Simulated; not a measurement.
# InAs (wurtzite): the structure under pressure, part 2 of 3

Aim: for InAs (wurtzite), follow the structure under pressure; the runs are relaxing cell and atoms and phonons.

DFT LDA, scalar-relativistic, plane waves, PAW.

## Step 3: Cell and atoms relaxed at 4 GPa

It takes the final geometry of step 2.

Input file input.yaml:

```yaml
crystal:
  lattice:
    - [4.2502592896, 0.0, 0.0]
    - [-2.1251296448, 3.6808325174, 0.0]
    - [0.0, 0.0, 6.9884599087]
  atoms:
    - { symbol: In, position: [0.3333333333, 0.6666666667, 0.000361948] }
    - { symbol: In, position: [0.6666666667, 0.3333333333, 0.500361948] }
    - { symbol: As, position: [0.3333333333, 0.6666666667, 0.374638052] }
    - { symbol: As, position: [0.6666666667, 0.3333333333, 0.874638052] }
scf:
  occupations: { method: gaussian, width: 0.02 }
output:
  forces: true
  stress: true
  eigenvalues: true
hamiltonian:
  xc: lda
basis:
  ecutwfc: 500
kpoints:
  mp_grid: { grid: [12, 12, 8] }
relax:
  f_tol: 0.001
  max_steps: 60
  cell: { stress_tol: 0.01, p_target: 4 }
```

On the command line:

```
$ dft run input.yaml --threads 2 --pin off --max-ram 6144MiB --backend cpu --events-out ev --progress --plain --runs-dir out
```

What it wrote:

```text
Warning: RAYON_NUM_THREADS=2 ignored (pool sized by the plan → 2); use --threads N
Engine: dft, aarch64-unknown-linux-gnu
Pseudopotentials: kind: paw
Pseudopotential: In, paw, valence charge 13, recommended cutoff 420 eV (normal), In.paw
Pseudopotential: As, paw, valence charge 15, recommended cutoff 420 eV (normal), As.paw
Functional definition: SPW92
  exchange = slater_x
  correlation = pw_c
Crystal: 4 atoms, lattice volume = 109.331 Å³
Basis set: ecut = 500 eV, 2779 PW (Γ)
Bands: 34, of which v1, the nominal top of the filled ones, is band 28 counted from 1 (27 counted from 0)
Symmetry: 12 space group operations
Space group: P63mc (ITA 186), of the structure as read, at distance tolerance 4.8e-5 Å
k-points: 95 of 1152 (time reversal used)
Non-local potential: In, projectors of the file, l = 0: 2, l = 1: 2, l = 2: 2, l = 3: 2
Non-local potential: As, projectors of the file, l = 0: 2, l = 1: 2, l = 2: 3, l = 3: 1
PAW form: soft (Blöchl's): semilocal exchange-correlation on the pseudo side does not see the compensation charge
PAW frozen core: In, regenerated for the run's functional, and the local potential with it (the file was generated under x = pbe(κ = 0.804, μ = 0.2195149727645171), c = pbe(β = 0.06672455060314922))
PAW frozen core: As, regenerated for the run's functional, and the local potential with it (the file was generated under x = pbe(κ = 0.804, μ = 0.2195149727645171), c = pbe(β = 0.06672455060314922))
PAW one-centre angular grid: In, 590 points (default); XC on 64 Gauss nodes
PAW one-centre angular grid: As, 590 points (default); XC on 64 Gauss nodes
Initial density: superposition of atomic densities (neutral atoms: chi_scale 0, normalization atom), corrected by the library's trained network
Initial wavefunctions: pseudopotential atomic-orbital guess
Functional: x = slater, c = lda
SCF iter   1: F=—  HF=-20462.475210 eV  |F-HF|=—  |Δ(HF+E_count)|=         —  Δρ=7.05e-3  dr2=4.02e-2  ethr=1.77e-3  ⟨swp⟩=6.9  Hψ=14354  notcnv=0
preconditioner: auto → Resta (q_TF=auto, 2.440 Å⁻¹)  ε∞=3.4  [insulator: Δε(μ)=0.535 eV  Ē_g=13.884 eV  σ=0.020 eV  W_gap=0.50  n_scr=22 (ndim 8)  ℏωp=21.3 eV  f_vac=0.093  D(μ)=0.10/eV (n_scr^D=0)  ε∞_Penn≈3.4]
SCF iter   2: F=—  HF=-20462.462343 eV  |F-HF|=—  |Δ(HF+E_count)|=   1.29e-2  Δρ=3.01e-3  dr2=7.47e-3  ethr=7.19e-5  ⟨swp⟩=3.0  Hψ=7083  notcnv=0  defer=136
SCF iter   3: F=—  HF=-20462.460455 eV  |F-HF|=—  |Δ(HF+E_count)|=   1.89e-3  Δρ=6.90e-4  dr2=4.58e-4  ethr=1.33e-5  ⟨swp⟩=2.8  Hψ=5052  notcnv=0  defer=136
SCF iter   4: F=—  HF=-20462.460434 eV  |F-HF|=—  |Δ(HF+E_count)|=   2.14e-5  Δρ=1.75e-4  dr2=3.76e-5  ethr=8.17e-7  ⟨swp⟩=3.0  Hψ=5755  notcnv=0  defer=136
SCF iter   5: F=—  HF=-20462.460438 eV  |F-HF|=—  |Δ(HF+E_count)|=   3.96e-6  Δρ=5.70e-5  dr2=4.85e-6  ethr=6.72e-8  ⟨swp⟩=2.0  Hψ=5755  notcnv=0  defer=136
SCF iter   6: F=—  HF=-20462.460439 eV  |F-HF|=—  |Δ(HF+E_count)|=   1.04e-6  Δρ=1.45e-5  dr2=3.40e-7  ethr=8.65e-9  ⟨swp⟩=2.0  Hψ=5755  notcnv=0  defer=136
SCF iter   7: F=-20462.460439 eV  HF=-20462.460439 eV  |F-HF|=5.52e-9  |Δ(HF+E_count)|=   1.38e-7  Δρ=2.13e-6  dr2=6.87e-9  ethr=1.79e-10  ⟨swp⟩=9.1  Hψ=13078  notcnv=0
SCF 1 converged in 7 iterations: F = -20462.460439 eV  dr2 = 6.87e-9
relax step   1: F+E_penalty+E_count = -20462.46043878 eV  Δ(F+E_penalty+E_count) = +0.000e0 eV  max|allowed force component| = 9.746e-5 eV/Å  Δτ_max = 0.0000 Å  P = +0.000 GPa  Ω = 109.331 Å³  (7 SCF iters, dr2 threshold 1.00e-7 eV, accepted)
Crystal: 4 atoms, lattice volume = 99.295 Å³
Basis set: ecut = 500 eV, 2539 PW (Γ)
Initial density: handed on by an earlier stage of this run
Initial wavefunctions: those handed on with the density
iter 1 solved again at ethr=3.72e-5 eV; its pass at ethr=3.10e-3 eV (dr2=2.08e-2 eV) is discarded
SCF iter   1: F=—  HF=-20462.260383 eV  |F-HF|=—  |Δ(HF+E_count)|=         —  Δρ=3.76e-3  dr2=2.06e-2  ethr=3.72e-5  ⟨swp⟩=2.3  Hψ=17302  notcnv=0
preconditioner: auto → Resta (q_TF=auto, 2.480 Å⁻¹)  ε∞=3.4  [insulator: Δε(μ)=0.185 eV  Ē_g=14.344 eV  σ=0.020 eV  W_gap=1.00  n_scr=22 (ndim 8)  ℏωp=22.4 eV  f_vac=0.049  D(μ)=0.00/eV (n_scr^D=0)  ε∞_Penn≈3.4]
SCF iter   2: F=—  HF=-20462.255419 eV  |F-HF|=—  |Δ(HF+E_count)|=   4.96e-3  Δρ=2.03e-3  dr2=5.39e-3  ethr=3.68e-5  ⟨swp⟩=2.0  Hψ=4263  notcnv=0
SCF iter   3: F=—  HF=-20462.254364 eV  |F-HF|=—  |Δ(HF+E_count)|=   1.05e-3  Δρ=4.75e-4  dr2=3.87e-4  ethr=9.63e-6  ⟨swp⟩=3.0  Hψ=6460  notcnv=0
SCF iter   4: F=—  HF=-20462.254230 eV  |F-HF|=—  |Δ(HF+E_count)|=   1.34e-4  Δρ=2.09e-4  dr2=6.35e-5  ethr=6.91e-7  ⟨swp⟩=2.0  Hψ=5890  notcnv=0
SCF iter   5: F=—  HF=-20462.254240 eV  |F-HF|=—  |Δ(HF+E_count)|=   9.14e-6  Δρ=4.46e-5  dr2=2.48e-6  ethr=1.13e-7  ⟨swp⟩=2.5  Hψ=3851  notcnv=0
SCF iter   6: F=-20462.254241 eV  HF=-20462.254241 eV  |F-HF|=9.43e-9  |Δ(HF+E_count)|=   1.22e-6  Δρ=1.47e-5  dr2=1.78e-7  ethr=7.14e-10  ⟨swp⟩=7.0  Hψ=13749  notcnv=0
SCF 2 converged in 6 iterations: F = -20462.254241 eV  dr2 = 1.78e-7
relax step   2: F+E_penalty+E_count = -20462.25424075 eV  Δ(F+E_penalty+E_count) = +2.062e-1 eV  max|allowed force component| = 3.933e-3 eV/Å  Δτ_max = 0.0017 Å  P = +7.229 GPa  Ω = 99.295 Å³  energy of the carried Pulay correction = +5.726e-4 eV  (6 SCF iters, dr2 threshold 4.00e-7 eV, accepted)
Crystal: 4 atoms, lattice volume = 103.537 Å³
Basis set: ecut = 500 eV, 2623 PW (Γ)
iter 1 solved again at ethr=8.25e-6 eV; its pass at ethr=3.10e-3 eV (dr2=4.62e-3 eV) is discarded
SCF iter   1: F=—  HF=-20462.398345 eV  |F-HF|=—  |Δ(HF+E_count)|=         —  Δρ=1.70e-3  dr2=4.57e-3  ethr=8.25e-6  ⟨swp⟩=2.1  Hψ=17398  notcnv=0
preconditioner: auto → Resta (q_TF=auto, 2.463 Å⁻¹)  ε∞=3.4  [insulator: Δε(μ)=0.678 eV  Ē_g=14.166 eV  σ=0.020 eV  W_gap=0.50  n_scr=22 (ndim 8)  ℏωp=21.9 eV  f_vac=0.075  D(μ)=0.10/eV (n_scr^D=0)  ε∞_Penn≈3.4]
SCF iter   2: F=—  HF=-20462.397277 eV  |F-HF|=—  |Δ(HF+E_count)|=   1.07e-3  Δρ=9.19e-4  dr2=1.17e-3  ethr=8.16e-6  ⟨swp⟩=2.0  Hψ=3635  notcnv=0
SCF iter   3: F=—  HF=-20462.397075 eV  |F-HF|=—  |Δ(HF+E_count)|=   2.02e-4  Δρ=2.24e-4  dr2=8.99e-5  ethr=2.10e-6  ⟨swp⟩=3.0  Hψ=6035  notcnv=0
SCF iter   4: F=—  HF=-20462.397049 eV  |F-HF|=—  |Δ(HF+E_count)|=   2.66e-5  Δρ=9.66e-5  dr2=1.48e-5  ethr=1.61e-7  ⟨swp⟩=2.0  Hψ=5891  notcnv=0
SCF iter   5: F=—  HF=-20462.397051 eV  |F-HF|=—  |Δ(HF+E_count)|=   2.59e-6  Δρ=2.13e-5  dr2=6.01e-7  ethr=2.64e-8  ⟨swp⟩=2.4  Hψ=4564  notcnv=0
SCF iter   6: F=-20462.397052 eV  HF=-20462.397052 eV  |F-HF|=2.15e-9  |Δ(HF+E_count)|=   3.23e-7  Δρ=6.93e-6  dr2=4.12e-8  ethr=7.14e-10  ⟨swp⟩=5.2  Hψ=11890  notcnv=0
SCF 3 converged in 6 iterations: F = -20462.397052 eV  dr2 = 4.12e-8
relax step   3: F+E_penalty+E_count = -20462.39705173 eV  Δ(F+E_penalty+E_count) = -1.428e-1 eV  max|allowed force component| = 4.496e-5 eV/Å  Δτ_max = 0.0004 Å  P = +3.710 GPa  Ω = 103.537 Å³  energy of the carried Pulay correction = +3.240e-4 eV  (6 SCF iters, dr2 threshold 4.00e-7 eV, accepted)
Crystal: 4 atoms, lattice volume = 103.161 Å³
iter 1 solved again at ethr=7.50e-8 eV; its pass at ethr=3.10e-3 eV (dr2=4.20e-5 eV) is discarded
SCF iter   1: F=—  HF=-20462.388043 eV  |F-HF|=—  |Δ(HF+E_count)|=         —  Δρ=1.46e-4  dr2=3.25e-5  ethr=7.50e-8  ⟨swp⟩=3.0  Hψ=16332  notcnv=0
preconditioner: auto → Resta (q_TF=auto, 2.464 Å⁻¹)  ε∞=3.4  [insulator: Δε(μ)=0.703 eV  Ē_g=14.177 eV  σ=0.020 eV  W_gap=0.51  n_scr=22 (ndim 8)  ℏωp=21.9 eV  f_vac=0.069  D(μ)=0.10/eV (n_scr^D=0)  ε∞_Penn≈3.4]
SCF iter   2: F=—  HF=-20462.388035 eV  |F-HF|=—  |Δ(HF+E_count)|=   7.76e-6  Δρ=7.89e-5  dr2=8.35e-6  ethr=5.80e-8  ⟨swp⟩=2.0  Hψ=3628  notcnv=0
SCF iter   3: F=—  HF=-20462.388034 eV  |F-HF|=—  |Δ(HF+E_count)|=   1.58e-6  Δρ=1.90e-5  dr2=6.35e-7  ethr=1.49e-8  ⟨swp⟩=2.1  Hψ=5826  notcnv=0
SCF iter   4: F=-20462.388034 eV  HF=-20462.388034 eV  |F-HF|=5.65e-9  |Δ(HF+E_count)|=   2.30e-7  Δρ=8.33e-6  dr2=1.04e-7  ethr=4.24e-10  ⟨swp⟩=5.8  Hψ=11534  notcnv=0
SCF 4 converged in 4 iterations: F = -20462.388034 eV  dr2 = 1.04e-7
relax step   4: F+E_penalty+E_count = -20462.38803368 eV  Δ(F+E_penalty+E_count) = +9.018e-3 eV  max|allowed force component| = 3.490e-5 eV/Å  Δτ_max = 0.0001 Å  P = +3.993 GPa  Ω = 103.161 Å³  energy of the carried Pulay correction = +3.456e-4 eV  (4 SCF iters, dr2 threshold 2.37e-7 eV, accepted)
Initial wavefunctions: pseudopotential atomic-orbital guess (no wavefunctions were taken with the density)
iter 1 solved again at ethr=5.38e-8 eV; its pass at ethr=3.10e-3 eV (dr2=3.01e-5 eV) is discarded
SCF iter   1: F=—  HF=-20462.387693 eV  |F-HF|=—  |Δ(HF+E_count)|=         —  Δρ=2.89e-5  dr2=1.92e-7  ethr=5.38e-8  ⟨swp⟩=3.5  Hψ=21798  notcnv=0
preconditioner: auto → Resta (q_TF=auto, 2.464 Å⁻¹)  ε∞=3.4  [insulator: Δε(μ)=0.702 eV  Ē_g=14.178 eV  σ=0.020 eV  W_gap=0.51  n_scr=22 (ndim 8)  ℏωp=21.9 eV  f_vac=0.069  D(μ)=0.10/eV (n_scr^D=0)  ε∞_Penn≈3.4]
SCF iter   2: F=—  HF=-20462.387697 eV  |F-HF|=—  |Δ(HF+E_count)|=   3.26e-6  Δρ=1.49e-5  dr2=6.66e-8  ethr=3.42e-10  ⟨swp⟩=2.3  Hψ=5798  notcnv=0
SCF iter   3: F=—  HF=-20462.387697 eV  |F-HF|=—  |Δ(HF+E_count)|=   4.38e-8  Δρ=1.91e-6  dr2=6.10e-9  ethr=1.19e-10  ⟨swp⟩=2.0  Hψ=3486  notcnv=0
SCF iter   4: F=—  HF=-20462.387697 eV  |F-HF|=—  |Δ(HF+E_count)|=   1.20e-9  Δρ=7.40e-7  dr2=4.88e-10  ethr=1.09e-11  ⟨swp⟩=2.0  Hψ=5891  notcnv=0
SCF iter   5: F=—  HF=-20462.387697 eV  |F-HF|=—  |Δ(HF+E_count)|=  8.73e-11  Δρ=3.39e-7  dr2=5.29e-11  ethr=1.00e-12  ⟨swp⟩=2.0  Hψ=5891  notcnv=0
SCF iter   6: F=—  HF=-20462.387697 eV  |F-HF|=—  |Δ(HF+E_count)|=  2.91e-11  Δρ=6.63e-8  dr2=3.19e-12  ethr=1.00e-12  ⟨swp⟩=1.0  Hψ=3230  notcnv=0
SCF iter   7: F=-20462.387697 eV  HF=-20462.387697 eV  |F-HF|=3.64e-12  |Δ(HF+E_count)|=  3.64e-12  Δρ=1.28e-8  dr2=1.80e-13  ethr=1.00e-12  ⟨swp⟩=5.0  Hψ=11283  notcnv=0
SCF 5 converged in 7 iterations: F = -20462.387697 eV  dr2 = 1.80e-13
relax step   5: F+E_penalty+E_count = -20462.38769657 eV  Δ(F+E_penalty+E_count) = +3.371e-4 eV  max|allowed force component| = 3.286e-5 eV/Å  Δτ_max = 0.0000 Å  P = +3.993 GPa  Ω = 103.161 Å³  stress off target by 9.64e-3 GPa  SCF on the basis re-selected at this cell (its energy is not comparable with the rows above)  (7 SCF iters)
basis re-selected at this cell: Δ(F+E_penalty+E_count) = +3.371e-4 eV, ΔP = -0.000 GPa vs the last step (what re-selecting the basis moved, of the pressure what is left beyond the Pulay correction that the steps carried, after the strain that the cell walked since its last selection, with what the two solves' SCF thresholds leave and, on support functions, any second-order correction that the steps lacked; it is no measure of the basis error at this ecutwfc). This SCF's stress stands 9.64e-3 GPa from its target on what of the cell is left free (relax.cell.stress_tol is 1.00e-2 GPa) and its largest allowed force component is 3.29e-5 eV/Å (relax.f_tol is 1.00e-3 eV/Å): within both
SCF converged after 7 iterations
Free energy (F): -20462.387697 eV
Harris-Foulkes:  -20462.387697 eV  (|F-HF|=3.64e-12)
Internal energy: -20462.387676 eV  (E = F + TS)
E sigma→0 (E₀):  -20462.387686 eV
Entropy (-TS):   -0.000021 eV (-0.005 meV/atom)
Fermi energy:    8.559256 eV
--- Per-component energies (eV) ---
  E_band       = -598.983387
  E_kinetic    = 700.903355
  E_local      = -6397.675642  (includes V_loc(G=0)·N_el)
  E_nonlocal   = -589.659542
  E_hartree    = 3103.635307
  E_xc         = -586.976502
  E_vxc        = -363.996404  (∫ρ·V_xc dr)
  E_paw        = -11540.043480  (= ΣΔE_a)
  E_vpaw       = -155.825772  (= ΣTr[D̂ρ^β])
  E_aug_tail   = 0.000003  (compensation charges beyond the density's cutoff)
  E_ewald      = -5157.290709
  E_core_change = 4.719533  (= ΣΔE_core)
  E_smearing   = -0.000021  (= −TS)
  E_closure    = -0.000000  (closes the sum)
  Σ components = -20462.387697   (vs F -20462.387697, Δ=0.00e0)
--- Forces (eV/Å), atoms counted from 1 ---
  atom   1  In     0.00000000    -0.00000000    -0.00003263
  atom   2  In    -0.00000000     0.00000000    -0.00003263
  atom   3  As     0.00000000    -0.00000000     0.00003309
  atom   4  As     0.00000000     0.00000000     0.00003309
  max |Σ_I F_I| component: 9.34e-7 eV/Å
--- Stress (GPa, compression-positive) ---
        3.990363      -0.000000       0.000000
       -0.000000       3.990363       0.000000
        0.000000       0.000000       3.996824
  P = ⅓ Tr σ = 3.9925 GPa (39.925 kbar)
--- Band table (eV; the first three rows and the last of 95) ---
  k-point 0: bands = ["-26.7460", "-26.7459", "-26.7431", "-26.7431", "-26.7431", "-26.7431", "-26.7334", "-26.7334", "-26.7329", "-26.7329", "-6.1824", "-6.0104", "-6.0030", "-6.0030", "-5.9768", "-5.9768", "-5.8646", "-5.8646", "-5.8354", "-5.8354", "-3.9204", "-2.2164", "2.2665", "7.3843", "7.3843", "8.3784", "8.5306", "8.5589", "8.5589", "9.2606", "12.2475", "12.2475", "12.5549", "13.9402"]
  k-point 1: bands = ["-26.7460", "-26.7459", "-26.7431", "-26.7431", "-26.7431", "-26.7431", "-26.7334", "-26.7334", "-26.7329", "-26.7329", "-6.1766", "-6.0179", "-6.0023", "-6.0023", "-5.9780", "-5.9780", "-5.8633", "-5.8633", "-5.8363", "-5.8363", "-3.8740", "-2.3188", "2.4501", "7.4204", "7.4204", "7.4847", "8.5013", "8.5013", "9.3021", "9.3193", "12.2972", "12.2972", "12.4706", "13.8387"]
  k-point 2: bands = ["-26.7460", "-26.7459", "-26.7431", "-26.7431", "-26.7431", "-26.7431", "-26.7333", "-26.7333", "-26.7330", "-26.7330", "-6.1597", "-6.0388", "-6.0000", "-6.0000", "-5.9814", "-5.9814", "-5.8596", "-5.8596", "-5.8389", "-5.8389", "-3.7377", "-2.5789", "2.9515", "6.4859", "7.5259", "7.5259", "8.3457", "8.3457", "9.4248", "9.9045", "12.4399", "12.4399", "12.4621", "13.5831"]
  k-point 94: bands = ["-26.7456", "-26.7456", "-26.7431", "-26.7431", "-26.7431", "-26.7431", "-26.7330", "-26.7330", "-26.7329", "-26.7329", "-6.2129", "-6.2129", "-5.9446", "-5.9446", "-5.9405", "-5.9405", "-5.8568", "-5.8568", "-5.8540", "-5.8540", "-1.7012", "-1.7012", "2.3615", "2.3615", "4.9340", "4.9340", "6.8748", "6.8748", "10.6624", "10.6624", "12.9948", "12.9948", "14.2586", "14.2586"]
--- Relaxed structure (4 steps of the walk, 4 accepted, 1 SCFs on fresh bases) ---
  F+E_penalty+E_count = -20462.38769657 eV   max|allowed force component| = 3.286e-5 eV/Å   (the final SCF, on the basis selected at the relaxed cell)
  cell:  # Å, volume = 103.1611 Å³
    - [4.166851679071839, 0.0, 3.4237726613996716e-34]
    - [-2.0834258395359195, 3.608599407878056, -1.7118863306998358e-34]
    - [5.629514895585542e-34, 0.0, 6.860712576953514]
  atoms:
    - { symbol: In, position: [0.33333333333333337, 0.6666666666666667, 0.0006349403334000265] }
    - { symbol: In, position: [0.6666666666666667, 0.33333333333333337, 0.5006349403334001] }
    - { symbol: As, position: [0.33333333333333337, 0.6666666666666667, 0.3743650596666] }
    - { symbol: As, position: [0.6666666666666667, 0.33333333333333337, 0.8743650596666] }
```

Wall time 2.2 min (2 threads of Arm Neoverse V1, shared host); peak memory 0.61 GiB.

The steps of the relaxation:

```csv
step,energy from step 1 (eV/cell),largest force component (eV/Å),pressure (GPa),volume (Å³)
1,0.0000,0.0001,0.00,109.33
2,0.2062,0.0039,7.23,99.29
3,0.0634,0.0000,3.71,103.54
4,0.0724,0.0000,3.99,103.16
5,0.0727,0.0000,3.99,103.16
```

Step 1 is the start. Step 5 repeats the geometry before it on a plane-wave basis chosen anew for that cell, so its energy need not be comparable with the rows above.

«Before» is this run's own start.

|  | before | after | change |
| --- | --- | --- | --- |
| a (Å) | 4.250 | 4.167 | -2.0 % |
| b (Å) | 4.250 | 4.167 | -2.0 % |
| c (Å) | 6.988 | 6.861 | -1.8 % |
| volume (Å³/atom) | 27.33 | 25.79 | -5.6 % |
| shortest distance (Å) | 2.606 | 2.557 | -1.9 % |
| space group (0.01 Å) | P6_3mc | P6_3mc | same |

The run keeps the 12 symmetry operations of the start, so it could not have lowered the symmetry.

(Part 2 of 3 ends here.)
